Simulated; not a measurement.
# Al2Pd: a trial structure relaxed, part 2 of 2

The task: take a trial cell of Al2Pd to zero force and stress.

DFT PBE, scalar-relativistic, plane waves, PAW. The steps go on from the part before.

**4. Another rough relaxation**

The end of the coarse run is made exact in the group found at a tolerance of 0.06 Å and reduced to its primitive cell.

File input.yaml:

```yaml
crystal:
  lattice:
    - [6.4834619717, 0.0, 0.0]
    - [0.0, 6.4834619717, 0.0]
    - [0.0, 0.0, 2.9016649775]
  atoms:
    - { symbol: Al, position: [0.25, 0.75, 0.25] }
    - { symbol: Al, position: [0.75, 0.25, 0.25] }
    - { symbol: Al, position: [0.75, 0.75, 0.75] }
    - { symbol: Al, position: [0.25, 0.25, 0.75] }
    - { symbol: Pd, position: [0.5, 0.5, 0.0] }
    - { symbol: Pd, position: [0.0, 0.0, 0.5] }
basis:
  ecutwfc: 420
kpoints:
  mp_grid: { grid: [4, 4, 6] }
hamiltonian:
  xc: pbe
scf:
  occupations: { method: gaussian, width: 0.1 }
  lower_state_search: "off"
output:
  forces: true
  stress: true
  eigenvalues: true
relax:
  adjacent_minimum: "off"
  f_tol: 0.04
  max_steps: 70
  cell: { stress_tol: 0.4 }
```

Launch:

```console
dft run input.yaml --threads 1 --pin off --max-ram 2560MiB --backend cpu --events-out ev --progress --plain --runs-dir out
```

What it wrote, cut to the lines that bear on the results:

```text
[...]
relax step   4: F+E_penalty+E_count = -16096.74979944 eV  Δ(F+E_penalty+E_count) = +3.121e-4 eV  max|allowed force component| = 1.446e-30 eV/Å  Δτ_max = 0.0000 Å  P = +0.034 GPa  Ω = 120.517 Å³  stress off target by 6.52e-2 GPa  SCF on the basis re-selected at this cell (its energy is not [...]
SCF converged after 6 iterations
Free energy (F): -16096.749799 eV
[...]
E sigma→0 (E₀):  -16096.745634 eV
Entropy (-TS):   -0.008331 eV (-1.388 meV/atom)
Fermi energy:    8.749560 eV
[...]
--- Forces (eV/Å), atoms counted from 1 ---
  atom   1  Al     0.00000000     0.00000000     0.00000000
  atom   2  Al     0.00000000    -0.00000000     0.00000000
  atom   3  Al     0.00000000     0.00000000     0.00000000
  atom   4  Al     0.00000000     0.00000000     0.00000000
  atom   5  Pd     0.00000000     0.00000000     0.00000000
[...]
        0.065162       0.000000       0.000000
        0.000000       0.065162       0.000000
        0.000000       0.000000      -0.027785
  P = ⅓ Tr σ = 0.0342 GPa (0.342 kbar)
--- Band table (eV; the first three rows and the last of 24) ---
[...]
--- Relaxed structure (3 steps of the walk, 3 accepted, 1 SCFs on fresh bases) ---
  F+E_penalty+E_count = -16096.74979944 eV   max|allowed force component| = 1.446e-30 eV/Å   (the final SCF, on the basis selected at the relaxed cell)
  cell:  # Å, volume = 120.5171 Å³
    - [6.511600911077651, 1.2589168796032448e-34, 0.0]
    - [1.2589168796032448e-34, 6.511600911077651, 0.0]
    - [0.0, 0.0, 2.842321650505405]
  atoms:
    - { symbol: Al, position: [0.25, 0.75, 0.24999999999999997] }
    - { symbol: Al, position: [0.75, 0.25, 0.24999999999999997] }
    - { symbol: Al, position: [0.75, 0.75, 0.75] }
    - { symbol: Al, position: [0.25, 0.25, 0.75] }
    - { symbol: Pd, position: [0.5, 0.5, -1.3274654099086018e-34] }
    - { symbol: Pd, position: [-1.609035508750299e-35, 1.609035508750299e-35, 0.49999999999999994] }
```

Run time: 10 s. Hardware: 1 thread of AMD EPYC 9R45 (Zen 5), shared host; peak memory 0.43 GiB.

**5. Spin check on a coarse mesh**

File input.yaml:

```yaml
crystal:
  lattice:
    - [6.5116009111, 0.0, 0.0]
    - [0.0, 6.5116009111, 0.0]
    - [0.0, 0.0, 2.8423216505]
  atoms:
    - { symbol: Al, position: [0.25, 0.75, 0.25] }
    - { symbol: Al, position: [0.75, 0.25, 0.25] }
    - { symbol: Al, position: [0.75, 0.75, 0.75] }
    - { symbol: Al, position: [0.25, 0.25, 0.75] }
    - { symbol: Pd, position: [0.5, 0.5, 0.0], spin: 1.0 }
    - { symbol: Pd, position: [0.0, 0.0, 0.5], spin: 1.0 }
basis:
  ecutwfc: 420
kpoints:
  mp_grid: { grid: [4, 4, 6] }
hamiltonian:
  xc: pbe
scf:
  occupations: { method: gaussian, width: 0.1 }
  lower_state_search: "off"
output:
  forces: true
  stress: true
  eigenvalues: true
  populations: true
magnetization:
  spin_polarized: true
```

Launch:

```console
dft run input.yaml --threads 1 --pin off --max-ram 2560MiB --backend cpu --events-out ev --progress --plain --runs-dir out
```

What it wrote, cut to the lines that bear on the results:

```text
[...]
SCF converged after 14 iterations
Magnetization: -0.0000 μB (24.0000 up, 24.0000 down)
Absolute magnetization: 0.0000 μB (∫|ρ↑−ρ↓|, with the PAW one-centre terms)
Spin contamination: 0.0000 ħ² per cell (⟨S²⟩ above its minimum at these occupations)
Per-site moments (μB) at R_I (Å): [(8.819609504796428e-9, 0.9938633298191452), (8.819609478239052e-9, 0.9938633298191452), (8.819609376225607e-9, 0.9938633298191452), (8.819609435103821e-9, 0.9938633298191452), (-9.126096804992958e-7, 0.9938633298191452), (-9.126096800569856e-7, [...]
Free energy (F): -16096.749799 eV
[...]
E sigma→0 (E₀):  -16096.745634 eV
Entropy (-TS):   -0.008331 eV (-1.388 meV/atom)
Fermi energy:    8.749561 eV
[...]
--- Forces (eV/Å), atoms counted from 1 ---
  atom   1  Al     0.00000000    -0.00000000     0.00000000
  atom   2  Al     0.00000000    -0.00000000    -0.00000000
  atom   3  Al    -0.00000000    -0.00000000    -0.00000000
  atom   4  Al    -0.00000000     0.00000000     0.00000000
  atom   5  Pd     0.00000000     0.00000000     0.00000000
  atom   6  Pd    -0.00000000     0.00000000    -0.00000000
[...]
--- Stress (GPa, compression-positive) ---
        0.065164      -0.000000       0.000000
       -0.000000       0.065164       0.000000
        0.000000       0.000000      -0.027787
  P = ⅓ Tr σ = 0.0342 GPa (0.342 kbar)
--- Band table (eV; the first three rows and the last of 48) ---
[...]
--- Löwdin populations: 6 sites ---
  site symbol       q [e]    m [muB]
     0     Al      3.2400    -0.0000
     1     Al      3.2400    -0.0000
     2     Al      3.2400    -0.0000
     3     Al      3.2400    -0.0000
     4     Pd     17.3437    -0.0000
     5     Pd     17.3437    -0.0000
  spilling = 0.007350 (of n_electrons = 48.000000)
```

It took 7.6 s on 1 thread of AMD EPYC 9R45 (Zen 5), shared host; peak memory 0.47 GiB.

Per atom:

| atom | Löwdin electrons |
| --- | --- |
| Al1 | 3.24 |
| Al2 | 3.24 |
| Al3 | 3.24 |
| Al4 | 3.24 |
| Pd5 | 17.34 |
| Pd6 | 17.34 |

The Löwdin counts miss 0.35 of the 48 electrons, which the atomic orbitals do not span, so they are no charges.

The same cell is solved with trial moments on Pd. The largest site moment that stays is 0.00 μB and the cell's total 0.00 μB. The workflow keeps spin only above 0.25 μB on a site, so the next run goes without spin.

**6. Relaxation on the finer mesh**

The end of the coarse run is made exact in the group found at a tolerance of 0.06 Å and reduced to its primitive cell.

File input.yaml:

```yaml
crystal:
  lattice:
    - [6.5116009111, 0.0, 0.0]
    - [0.0, 6.5116009111, 0.0]
    - [0.0, 0.0, 2.8423216505]
  atoms:
    - { symbol: Al, position: [0.25, 0.75, 0.25] }
    - { symbol: Al, position: [0.75, 0.25, 0.25] }
    - { symbol: Al, position: [0.75, 0.75, 0.75] }
    - { symbol: Al, position: [0.25, 0.25, 0.75] }
    - { symbol: Pd, position: [0.5, 0.5, 0.0] }
    - { symbol: Pd, position: [0.0, 0.0, 0.5] }
basis:
  ecutwfc: 420
kpoints:
  mp_grid: { grid: [6, 6, 14] }
hamiltonian:
  xc: pbe
scf:
  occupations: { method: gaussian, width: 0.1 }
output:
  forces: true
  stress: true
  eigenvalues: true
relax:
  adjacent_minimum: "off"
  f_tol: 0.01
  max_steps: 80
  cell: { stress_tol: 0.05 }
```

Launch:

```console
dft run input.yaml --threads 1 --pin off --max-ram 2560MiB --backend cpu --events-out ev --progress --plain --runs-dir out
```

What it wrote, cut to the lines that bear on the results:

```text
Warning: RAYON_NUM_THREADS=1 ignored (pool sized by the plan → 1); use --threads N
[...]
[... 4 set-up lines as earlier in the session ...]
[...]
Crystal: 6 atoms, lattice volume = 120.517 Å³
Basis set: ecut = 420 eV, 2349 PW (Γ), exchange–correlation on 90×90×40 points (8 copies of the dense FFT grid, shifted against one another)
Bands: 30, of which v1, the nominal top of the filled ones, is band 24 counted from 1 (23 counted from 0)
[... 1 set-up line as earlier in the session ...]
Space group: P42/nnm (ITA 134), of the structure as read, at distance tolerance 4.9e-5 Å
k-points: 80 of 504
[...]
SCF iter   1: F=—  HF=-16096.625599 eV  |F-HF|=—  |Δ(HF+E_count)|=         —  Δρ=3.23e-3  dr2=2.07e-2  ethr=1.77e-3  ⟨swp⟩=6.8  Hψ=11128  notcnv=0
[...]
  P = ⅓ Tr σ = -0.0152 GPa (-0.152 kbar)
--- Band table (eV; the first three rows and the last of 80) ---
[...]
--- Relaxed structure (3 steps of the walk, 3 accepted, 1 SCFs on fresh bases) ---
  F+E_penalty+E_count = -16096.62477548 eV   max|allowed force component| = 4.554e-18 eV/Å   (the final SCF, on the basis selected at the relaxed cell)
  cell:  # Å, volume = 120.4612 Å³
    - [6.51911210498921, -2.6975796395894543e-34, 9.112265341377907e-33]
    - [-2.6975796395894543e-34, 6.51911210498921, 1.205976780051756e-33]
    - [3.541148362109586e-33, 5.264103188661682e-34, 2.8344608244139047]
  atoms:
    - { symbol: Al, position: [0.24999999999999997, 0.75, 0.24999999999999997] }
    - { symbol: Al, position: [0.75, 0.24999999999999997, 0.24999999999999997] }
    - { symbol: Al, position: [0.75, 0.75, 0.7499999999999998] }
    - { symbol: Al, position: [0.24999999999999997, 0.24999999999999997, 0.7499999999999998] }
    - { symbol: Pd, position: [0.49999999999999994, 0.49999999999999994, 4.661742741233389e-35] }
    - { symbol: Pd, position: [1.6887333807185975e-35, 5.747855349424199e-36, 0.49999999999999994] }
```

It took 28 s on 1 thread of AMD EPYC 9R45 (Zen 5), shared host; peak memory 0.55 GiB.

Step by step:

| step | energy from step 1 (eV/cell) | largest force component (eV/Å) | pressure (GPa) | volume (Å³) |
| --- | --- | --- | --- | --- |
| 1 | 0.0000 | 0.0000 | 0.02 | 120.52 |
| 2 | -0.0001 | 0.0000 | 0.02 | 120.48 |
| 3 | -0.0002 | 0.0000 | -0.02 | 120.46 |
| 4 | -0.0002 | 0.0000 | -0.02 | 120.46 |

Step 1 is the start. Step 4 repeats the geometry before it on a plane-wave basis chosen anew for that cell, so its energy need not be comparable with the rows above.

|  | before | after | change |
| --- | --- | --- | --- |
| a (Å) | 6.512 | 6.519 | +0.1 % |
| b (Å) | 6.512 | 6.519 | +0.1 % |
| c (Å) | 2.842 | 2.834 | -0.3 % |
| volume (Å³/atom) | 20.09 | 20.08 | 0.0 % |
| shortest distance (Å) | 2.409 | 2.411 | +0.1 % |
| space group (0.01 Å) | P4_2/nnm | P4_2/nnm | same |

The run keeps the 16 symmetry operations of the start, so it could not have lowered the symmetry.

**7. Results**

This closing draws on all 2 parts. Changes of volume or cell count from the first structure of part 1.

| quantity | value |
| --- | --- |
| symmetry at the end (tolerance 0.05 Å) | space group P4_2/nnm (No. 134) |
| conventional cell | a = 6.519 Å, b = 6.519 Å, c = 2.834 Å, α = 90.00°, β = 90.00°, γ = 90.00° |
| volume | 20.08 Å³/atom |
| energy over the elements | -0.15 eV/atom |
| gap on the mesh | none (metal) |

In words: The space group P4_2/nnm (No. 134) is kept, and the volume per atom grows by 31.9 % from the first guess. A negative formation energy is needed for stability but isn't enough; other structures and compounds were not set against it here. No finished test with a distortion of lower symmetry is shown, so the end may be a saddle point. Other magnetic orders were not searched.
